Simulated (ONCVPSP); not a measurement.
# An ONCV potential for thallium, from input to tests

Task: generate the file, and judge it by its errors in other configurations, its logarithmic derivatives, its ghosts and its cutoff.

Method: ONCVPSP 4.0.1.1 (patched build), LDA (Perdew-Wang 92), scalar-relativistic.

## (1) The atom and the settings

The settings as typed:

```
element                 : thallium (Tl, Z = 81)
type                    : optimised norm-conserving Vanderbilt (ONCV)
frozen core             : [Kr] 4d10 4f14
valence charge          : 21
reference configuration : 5s2 5p6 5d10 6s2 6p1
partial waves           : 5s+6s: rc 1.35 bohr, ncon 4, nbas 8, qcut 7.9 1/bohr, 2 projectors; 5p+6p: rc 1.30 bohr, ncon 3, nbas 7, qcut 11.6 1/bohr, 3 projectors, debl 1.7 Ha; 5d: rc 1.65 bohr, ncon 4, nbas 8, qcut 8 1/bohr, 2 projectors, debl 3 Ha
local potential         : polynomial inside 0.85 bohr (lpopt 5, dvloc0 -1 Ha)
core correction         : polynomial model core, fcfact 0.55
```

The nodes and maxima of the atom's own shells, from an earlier all-electron run, set the scale for the radii.

All-electron outer shells of the reference configuration (LDA (PZ), scalar-relativistic, ld1.x):

```json
{"shell": "4d", "level (eV)": "-374.90", "outermost node (bohr)": "0.19", "outermost maximum (bohr)": "0.39"}
{"shell": "5s", "level (eV)": "-131.30", "outermost node (bohr)": "0.46", "outermost maximum (bohr)": "0.80"}
{"shell": "4f", "level (eV)": "-114.41", "outermost node (bohr)": "–", "outermost maximum (bohr)": "0.36"}
{"shell": "5p", "level (eV)": "-76.26", "outermost node (bohr)": "0.50", "outermost maximum (bohr)": "0.90"}
{"shell": "5d", "level (eV)": "-15.62", "outermost node (bohr)": "0.53", "outermost maximum (bohr)": "1.11"}
{"shell": "6s", "level (eV)": "-9.83", "outermost node (bohr)": "1.04", "outermost maximum (bohr)": "2.08"}
{"shell": "6p", "level (eV)": "-2.58", "outermost node (bohr)": "1.23", "outermost maximum (bohr)": "2.91"}
```

## (2) Generation

Tl.dat

```
# ATOM AND REFERENCE CONFIGURATION
# atsym  z   nc   nv     iexc    psfile
  Tl 81.00   10    5  -001012      upf
#
#   n    l    f
    1    0    2.00
    2    0    2.00
    2    1    6.00
    3    0    2.00
    3    1    6.00
    3    2   10.00
    4    0    2.00
    4    1    6.00
    4    2   10.00
    4    3   14.00
    5    0    2.00
    5    1    6.00
    5    2   10.00
    6    0    2.00
    6    1    1.00
#
# PSEUDOPOTENTIAL AND OPTIMIZATION
# lmax
    2
#
#   l,   rc,      ep,       ncon, nbas, qcut
    0    1.35    0.00    4    8    7.90
    1    1.30    0.00    3    7   11.60
    2    1.65    0.00    4    8    8.00
#
# LOCAL POTENTIAL
# lloc, lpopt,  rc(5),   dvloc0
    4    5    0.85   -1.00
#
# VANDERBILT-KLEINMAN-BYLANDER PROJECTORs
# l, nproj, debl
    0    2    3.90
    1    3    1.70
    2    2    3.00
#
# MODEL CORE CHARGE
# icmod, fcfact, rcfact
    1    0.55    0.00
#
# LOG DERIVATIVE ANALYSIS
# epsh1, epsh2, depsh
   -6.00    5.00    0.04
#
# OUTPUT GRID
# rlmax, drl
    6.00    0.01
#
# TEST CONFIGURATIONS
# ncnf
    4
# nvcnf
#   n    l    f
    5
    5    0    2.00
    5    1    6.00
    5    2   10.00
    6    0    2.00
    6    1    0.00
#
    5
    5    0    2.00
    5    1    6.00
    5    2   10.00
    6    0    1.00
    6    1    0.00
#
    5
    5    0    2.00
    5    1    6.00
    5    2   10.00
    6    0    0.00
    6    1    0.00
#
    5
    5    0    1.00
    5    1    6.00
    5    2   10.00
    6    0    2.00
    6    1    1.00
#
```

Run with:

```sh
$ oncvpsp.x < Tl.dat > Tl.out
```

Output in Tl.out (without the consistency checks and plot data):

```text
ONCVPSP  (Optimized Norm-Conservinng Vanderbilt PSeudopotential)
scalar-relativistic version 4.0.1.1, modified

#   n    l    f        energy (Ha)
    1    0    2.00    -3.1446741E+03
    2    0    2.00    -5.5994934E+02
    2    1    6.00    -4.8171799E+02
    3    0    2.00    -1.3364188E+02
    3    1    6.00    -1.1113319E+02
    3    2   10.00    -8.7795729E+01
    4    0    2.00    -2.9800390E+01
    4    1    6.00    -2.2421504E+01
    4    2   10.00    -1.3777175E+01
    4    3   14.00    -4.2042970E+00
    5    0    2.00    -4.8252277E+00
    5    1    6.00    -2.8025328E+00
    5    2   10.00    -5.7415687E-01
    6    0    2.00    -3.6123179E-01
    6    1    1.00    -9.4660486E-02

Reference configufation results
  iterations    24
  all-electron total energy (Ha)   -2.02349716D+04

Begin loop to  construct optimized pseudo wave functions
and semi-local pseudopoentials for all angular momenta

Calculating optimized projector #   1

 for l=   0

    Fraction of norm inside rc  0.940894
    Optimizing pswf for qcut=   7.91 a_B^-1,  ecut=  31.32 Ha
    Residual kinetic energy error=  1.77D-04 Ha

    Energy error per electron        Cutoff
         Ha          eV             Ha
         0.01000     0.27211       22.02
         0.00100     0.02721       27.38
         0.00010     0.00272       42.02
         0.00001     0.00027       98.58

Calculating optimized projector #   2

 for l=   0

    Fraction of norm inside rc  0.064644
    Optimizing pswf for qcut=   7.91 a_B^-1,  ecut=  31.32 Ha
    Residual kinetic energy error=  1.53D-04 Ha

    Energy error per electron        Cutoff
         Ha          eV             Ha
         0.01000     0.27211       19.63
         0.00100     0.02721       26.68
         0.00010     0.00272       33.83
         0.00001     0.00027      101.38

   Wellstate for l =  1  n =  7
     eigenvalue =   1.6053
     asymptotic potential =   2.1053
     half-point radius =  3.3640

Calculating optimized projector #   1

 for l=   1

    Fraction of norm inside rc  0.824272
    Optimizing pswf for qcut=  11.60 a_B^-1,  ecut=  67.28 Ha
    Residual kinetic energy error=  3.90D-07 Ha

    Energy error per electron        Cutoff
         Ha          eV             Ha
         0.01000     0.27211       35.49
         0.00100     0.02721       45.46
         0.00010     0.00272       52.89
         0.00001     0.00027       58.75

Calculating optimized projector #   2

 for l=   1

    Fraction of norm inside rc  0.023174
    Optimizing pswf for qcut=  11.60 a_B^-1,  ecut=  67.28 Ha
    Residual kinetic energy error=  3.22D-08 Ha

    Energy error per electron        Cutoff
         Ha          eV             Ha
         0.01000     0.27211       12.13
         0.00100     0.02721       35.46
         0.00010     0.00272       45.95
         0.00001     0.00027       53.74

Calculating optimized projector #   3

 for l=   1

    Fraction of norm inside rc  0.045156
    Optimizing pswf for qcut=  11.60 a_B^-1,  ecut=  67.28 Ha
    Residual kinetic energy error=  1.42D-07 Ha

    Energy error per electron        Cutoff
         Ha          eV             Ha
         0.01000     0.27211       28.64
         0.00100     0.02721       41.30
         0.00010     0.00272       50.74
         0.00001     0.00027       57.42

   Wellstate for l =  2  n =  7
     eigenvalue =   2.4258
     asymptotic potential =   2.9258
     half-point radius =  3.4345

Calculating optimized projector #   1

 for l=   2

    Fraction of norm inside rc  0.732651
    Optimizing pswf for qcut=   7.99 a_B^-1,  ecut=  31.95 Ha
    Residual kinetic energy error=  5.09D-06 Ha

    Energy error per electron        Cutoff
         Ha          eV             Ha
         0.01000     0.27211       18.77
         0.00100     0.02721       23.65
         0.00010     0.00272       27.58
         0.00001     0.00027       30.92

Calculating optimized projector #   2

 for l=   2

    Fraction of norm inside rc  0.088150
    Optimizing pswf for qcut=   7.99 a_B^-1,  ecut=  31.95 Ha
    Residual kinetic energy error=  4.66D-06 Ha

    Energy error per electron        Cutoff
         Ha          eV             Ha
         0.01000     0.27211       18.22
         0.00100     0.02721       23.30
         0.00010     0.00272       27.47
         0.00001     0.00027       30.80

Construct Vanderbilt / Kleinmman-Bylander projectors

B matrix Hermiticity error, ll=   0
   1   2    9.9282E-04

  Orthonormal projector coefficients  2.6976E+01  3.6477E+00

B matrix Hermiticity error, ll=   1
   1   2    3.3206E-04
   1   3   -8.0266E-04
   2   3    7.2390E-05

  Orthonormal projector coefficients  2.7030E+01  4.5738E+00  2.8138E-01

B matrix Hermiticity error, ll=   2
   1   2   -4.3548E-04

  Orthonormal projector coefficients  1.2792E+01  1.3040E+00

Model core correction analysis
  based on d2Exc/dn_idn_j

d2excae - all-electron derivatives

   -2.736818D-02   -2.402390D-02   -1.415092D-02   -1.898226D-03
   -7.574535D-04
   -2.402394D-02   -2.336780D-02   -1.609021D-02   -2.149198D-03
   -6.828109D-04
   -1.415098D-02   -1.609026D-02   -1.419297D-02   -2.578238D-03
   -5.166198D-04
   -1.898241D-03   -2.149209D-03   -2.578271D-03   -1.065222D-03
   -1.757534D-04
   -7.574633D-04   -6.828176D-04   -5.166258D-04   -1.757544D-04
   -4.179679D-05

d2excps - pseudofunction derivatives with no core correction

   -4.773592D-02   -3.422229D-02   -1.842129D-02   -3.927896D-03
   -1.285754D-03
   -3.422316D-02   -3.144072D-02   -1.985157D-02   -2.986500D-03
   -1.044858D-03
   -1.842176D-02   -1.985175D-02   -1.598493D-02   -2.917959D-03
   -6.756730D-04
   -3.928382D-03   -2.986542D-03   -2.917995D-03   -1.278367D-03
   -2.218970D-04
   -1.285835D-03   -1.044880D-03   -6.756805D-04   -2.218981D-04
   -5.936644D-05

rms 2nd derivative error    5.538327E-03

Polynomial model core charge

d2excps - pseudofunction derivatives with core correction

   -2.432646D-02   -2.278259D-02   -1.392945D-02   -1.750074D-03
   -7.210159D-04
   -2.278256D-02   -2.391086D-02   -1.661918D-02   -2.062068D-03
   -7.047114D-04
   -1.392948D-02   -1.661922D-02   -1.447485D-02   -2.571475D-03
   -5.398313D-04
   -1.750081D-03   -2.062078D-03   -2.571507D-03   -1.055923D-03
   -1.724225D-04
   -7.210223D-04   -7.047180D-04   -5.398374D-04   -1.724235D-04
   -4.275452D-05

rms 2nd derivative error    7.329402E-04

Pseudoatom total energy -174.508766

Diagnostic tests using Vanderbilt-Kleinman-Bylander pseudopotentials
  1 or more projectors used as specified by nproj input data

   l    rcore       rmatch      e in        delta e   norm test  slope test

   0   1.3549814   1.3961216  -4.8252277  -0.0000224   1.0001813   1.0001644
   0   1.3549814   1.3961216  -0.3612318   0.0000159   1.0000762   1.0000544

   1   1.3072103   1.3469000  -2.8025328  -0.0000142   1.0002627   1.0002862
   1   1.3072103   1.3469000  -0.0946605   0.0000073   1.0001234   1.0001043
   1   1.3072103   1.3469000   1.6053395   0.0001078   1.0006554   1.0006554

   2   1.6506945   1.7008132  -0.5741569  -0.0000021   1.0001255   1.0001433
   2   1.6506945   1.7008132   2.4258431   0.0000694   1.0004141   1.0004141

 Testing for bound ghosts
   n   l    E NL Schr. Eq   E Basis Diag.   E Cutoff

   1   0       -4.825250       -4.825246    144.10
       0                       -3.237888    144.10  WARNING - GHOST(-)
   2   0       -0.361216       -0.290078    144.10

   2   1       -2.802547       -2.802525    177.63
   3   1       -0.094653        0.164110    177.63

   3   2       -0.574159       -0.573556    126.58

 Testing for highly-localized positive-energy ghosts
       l    <radius>/rc     E Basis Diag.   E Cutoff

       1        0.913687       18.283811    177.63  WARNING - GHOST(+)

Test configuration 0

   n   l     f        eae           eps        diff
   1   0  2.0000-3144.67412302
   2   0  2.0000 -559.94933501
   2   1  6.0000 -481.71799497
   3   0  2.0000 -133.64187772
   3   1  6.0000 -111.13319410
   3   2 10.0000  -87.79572868
   4   0  2.0000  -29.80039005
   4   1  6.0000  -22.42150420
   4   2 10.0000  -13.77717454
   4   3 14.0000   -4.20429703
   5   0  2.0000   -4.82522772   -4.82525015   -2.24D-05
   5   1  6.0000   -2.80253276   -2.80254700   -1.42D-05
   5   2 10.0000   -0.57415687   -0.57415900   -2.13D-06
   6   0  2.0000   -0.36123179   -0.36121587    1.59D-05
   6   1  1.0000   -0.09466049   -0.09465321    7.28D-06

    Total energies and differences
      AE_ref= -2.02349716D+04  AE_tst= -2.02349716D+04  dif=  0.00D+00
      PS_ref= -1.74508766D+02  PS_tst= -1.74508766D+02  dif= -2.27D-13
      PSP excitation error=  2.27D-13

Test configuration 1

   n   l     f        eae           eps        diff
   1   0  2.0000-3144.94619274
   2   0  2.0000 -560.22039852
   2   1  6.0000 -481.98914848
   3   0  2.0000 -133.91286657
   3   1  6.0000 -111.40419447
   3   2 10.0000  -88.06666157
   4   0  2.0000  -30.07137989
   4   1  6.0000  -22.69249579
   4   2 10.0000  -14.04814598
   4   3 14.0000   -4.47526766
   5   0  2.0000   -5.09633845   -5.09632477    1.37D-05
   5   1  6.0000   -3.07393463   -3.07393970   -5.07D-06
   5   2 10.0000   -0.84449963   -0.84449930    3.27D-07
   6   0  2.0000   -0.61322692   -0.61320378    2.31D-05

    Total energies and differences
      AE_ref= -2.02349716D+04  AE_tst= -2.02347731D+04  dif=  1.99D-01
      PS_ref= -1.74508766D+02  PS_tst= -1.74310109D+02  dif=  1.99D-01
      PSP excitation error= -8.45D-05

Test configuration 2

   n   l     f        eae           eps        diff
   1   0  2.0000-3145.34151597
   2   0  2.0000 -560.61237150
   2   1  6.0000 -482.38121009
   3   0  2.0000 -134.30511489
   3   1  6.0000 -111.79644447
   3   2 10.0000  -88.45867327
   4   0  2.0000  -30.46372854
   4   1  6.0000  -23.08480605
   4   2 10.0000  -14.44033488
   4   3 14.0000   -4.86739138
   5   0  2.0000   -5.48787255   -5.48935836   -1.49D-03
   5   1  6.0000   -3.46530484   -3.46561328   -3.08D-04
   5   2 10.0000   -1.22815275   -1.22810879    4.40D-05
   6   0  1.0000   -0.94885854   -0.94899306   -1.35D-04

    Total energies and differences
      AE_ref= -2.02349716D+04  AE_tst= -2.02339942D+04  dif=  9.77D-01
      PS_ref= -1.74508766D+02  PS_tst= -1.73530899D+02  dif=  9.78D-01
      PSP excitation error= -4.00D-04

Test configuration 3

psatom: WARNING lschvkbb convergence error n,l,iter=   3   1   4
ea(ii),et,emin,emax -1.023280E-01 -1.125609E-01 -1.125609E-01 -1.125609E-01
run_config: WARNING for fully non-local PS atom, stg. 1
 WARNING no output for configuration 4

Test configuration 4

   n   l     f        eae           eps        diff
   1   0  2.0000-3145.36674422
   2   0  2.0000 -560.61333356
   2   1  6.0000 -482.38299546
   3   0  2.0000 -134.29838109
   3   1  6.0000 -111.78969194
   3   2 10.0000  -88.45165383
   4   0  2.0000  -30.45259077
   4   1  6.0000  -23.07255519
   4   2 10.0000  -14.42590311
   4   3 14.0000   -4.84767499
   5   0  1.0000   -5.40358301   -5.42626379   -2.27D-02
   5   1  6.0000   -3.35242865   -3.35800222   -5.57D-03
   5   2 10.0000   -1.05668807   -1.05652950    1.59D-04
   6   0  2.0000   -0.70888123   -0.71028260   -1.40D-03
   6   1  1.0000   -0.37093758   -0.37100019   -6.26D-05

    Total energies and differences
      AE_ref= -2.02349716D+04  AE_tst= -2.02298683D+04  dif=  5.10D+00
      PS_ref= -1.74508766D+02  PS_tst= -1.69390399D+02  dif=  5.12D+00
      PSP excitation error= -1.50D-02
```

Run time: 3.6 s. Hardware: 1 thread of Intel Xeon 6975P-C, shared host.

Partial waves on a coarse radial grid (AE all-electron, PS pseudo):

```tsv
r (bohr)	5s AE	5s PS	5d AE	5d PS
0.082	0.0804	0.1201	0.2955	0.0020
0.165	0.3444	0.2475	0.1147	0.0156
0.248	-0.4772	0.3852	-0.3038	0.0503
0.330	-0.7117	0.5327	-0.4683	0.1107
0.413	-0.3292	0.6895	-0.3690	0.1984
0.495	0.2472	0.8420	-0.1324	0.3069
0.578	0.7570	0.9799	0.1440	0.4304
0.660	1.0902	1.0855	0.3952	0.5555
0.742	1.2543	1.1497	0.5996	0.6733
0.825	1.2859	1.1668	0.7524	0.7758
0.908	1.2274	1.1365	0.8549	0.8553
0.990	1.1182	1.0650	0.9140	0.9076
1.072	0.9859	0.9625	0.9402	0.9343
1.155	0.8468	0.8400	0.9410	0.9377
1.238	0.7139	0.7129	0.9232	0.9219
1.320	0.5947	0.5946	0.8928	0.8924
1.402	0.4900	0.4899	0.8540	0.8539
1.485	0.3992	0.3992	0.8095	0.8094
1.568	0.3230	0.3229	0.7621	0.7620
1.650	0.2604	0.2603	0.7143	0.7142
1.733	0.2084	0.2083	0.6662	0.6661
1.815	0.1665	0.1665	0.6198	0.6197
1.898	0.1323	0.1323	0.5745	0.5744
1.980	0.1051	0.1051	0.5319	0.5318
2.062	0.0833	0.0833	0.4915	0.4914
2.145	0.0657	0.0657	0.4531	0.4530
```

Densities times 4π (e/bohr³); a dash where the program caps the true core:

```tsv
r (bohr)	pseudo valence	true core	model core
0.082	4.795	–	384.9
0.248	6.875	–	350.7
0.413	13.08	–	237.9
0.578	21.5	124.3	101.9
0.742	25.36	25.79	25.74
0.908	21.95	5.441	5.441
1.072	15.27	1.28	1.28
1.238	9.374	0.3213	0.3213
1.402	5.607	0.08748	0.08748
1.568	3.384	0.02454	0.02454
1.733	2.115	0.00717	0.00717
1.898	1.37	0.002157	0.002157
2.062	0.9182	0.0006678	0.0006678
```

## (3) The configuration tests of the same run

1 test gave no usable energy difference (5s2 5p6 5d10 6s0 6p0).

Excitation and ionisation energies from 5s2 5p6 5d10 6s2 6p1, with the error of the potential.

| valence configuration | charge | ΔE all-electron (eV) | error AE − PS (meV) |
| --- | --- | --- | --- |
| 5s2 5p6 5d10 6s2 6p0 | +1 | 5.403 | -2.3 |
| 5s2 5p6 5d10 6s1 6p0 | +2 | 26.598 | -11 |
| 5s1 5p6 5d10 6s2 6p1 | +1 | 138.870 | -408 |

## (4) Does it scatter like the atom?

Taken from the files of the generation run. The phase is arctan(r·R′/R) of the radial function R, unwrapped, with energies in Ha. A pole is an energy at which the radial function vanishes at the test radius. The pseudo phase is shifted by a multiple of π to meet the all-electron one at the reference energy. Levels narrower than the energy grid can be missing from the poles. The last column is the largest difference on the grid between −0.5 and +0.5 Ha.

| channel | radius (bohr) | reference (Ha) | poles AE | poles PS | window around the reference with phases within 0.05 rad (Ha) | largest difference near zero (rad) |
| --- | --- | --- | --- | --- | --- | --- |
| s | 1.37 | -0.36 | -4.02 | -4.02, -3.20 | above -3.2 | 0.000 |
| p | 1.32 | -0.09 | -1.03 | -1.03 | the whole range | 0.000 |
| d | 1.67 | -0.57 | 0.52 | 0.52 | the whole range | 0.000 |

Phases (rad) along the scan:

```tsv
E (Ha)	s AE	s PS	d AE	d PS
-5.96	0.359	3.499	1.345	1.345
-5.40	-0.807	2.334	1.328	1.328
-4.84	-1.333	1.809	1.306	1.306
-4.28	-1.520	1.621	1.278	1.278
-3.72	-1.618	1.524	1.240	1.240
-3.16	-1.684	-1.681	1.183	1.183
-2.60	-1.737	-1.737	1.087	1.087
-2.04	-1.788	-1.788	0.890	0.890
-1.48	-1.841	-1.841	0.330	0.330
-0.92	-1.903	-1.903	-0.792	-0.792
-0.36	-1.982	-1.982	-1.306	-1.306
0.20	-2.093	-2.092	-1.502	-1.502
0.76	-2.261	-2.260	-1.613	-1.613
1.32	-2.538	-2.537	-1.699	-1.699
1.88	-2.984	-2.982	-1.788	-1.788
2.44	-3.517	-3.514	-1.903	-1.903
3.00	-3.917	-3.914	-2.096	-2.096
3.56	-4.157	-4.156	-2.523	-2.524
4.12	-4.304	-4.303	-3.399	-3.402
4.68	-4.399	-4.399	-4.047	-4.050
```

## (5) Plane-wave cutoff and ghosts

Read off the output, the cutoffs (Ha) at which the residual kinetic energy of the hardest occupied pseudo-wave falls to 1 and 0.1 mHa per electron: 45 Ha and 53 Ha.

The program's own ghost test: GHOST(-) flagged for s at -88.1 eV; GHOST(+) flagged for p at 497.5 eV.

Cutoff (Ha) at which the first wave of each channel reaches a given error (Ha per electron):

```tsv
error	s	p	d
1.0e-02	22.0	35.5	18.8
3.2e-03	25.1	40.6	21.4
1.0e-03	27.4	45.5	23.7
3.2e-04	30.1	49.4	25.7
1.0e-04	42.0	52.9	27.6
3.2e-05	86.9	55.9	29.2
1.0e-05	98.6	58.8	30.9
```

## (6) Summary of results

| quantity | value |
| --- | --- |
| cutoffs for 1 and 0.1 mHa per electron, occupied waves | 45 Ha and 53 Ha |
| bound ghosts | s at -88.11 eV |
| GHOST(+) flags | p at 498 eV |
| largest test error (AE − PS) | -408 meV, for 5s1 5p6 5d10 6s2 6p1 (1 test unsolved) |
| largest phase difference near zero energy, channels read | 0.000 rad |
| rms error of d²Exc/dn², without and with the model core | 5.54 and 0.73 mHa |

In words: A bound ghost (s) makes it unfit for use: electrons can fall into a state that the atom doesn't have. The worst unpolarised test, 5s1 5p6 5d10 6s2 6p1, is off by 408 meV on 138.9 eV; by total energies transferability rates as fair for so large an energy. That test lies far up in energy; among those under 40 eV, nearer to bonding, the largest error is 11 meV. Of the tests 1 gave no usable energy difference, which is a warning in itself. By its cutoff, 45 Ha for the looser tolerance, it is hard. At the looser tolerance the 5p wave is the slowest; 6p needs 35 Ha. Near zero energy the phases of the channels with partial waves agree within 0.001 rad. The pseudo curves have a pole with no partner nearby in the atom's: s at -3.20 Ha. The program also flags highly localised states, GHOST(+) (p). Note that the frozen 4f shell (-114 eV) lies hardly deeper, if at all, than the valence 5s shell (-131 eV). All of this concerns the isolated atom, not yet a solid.
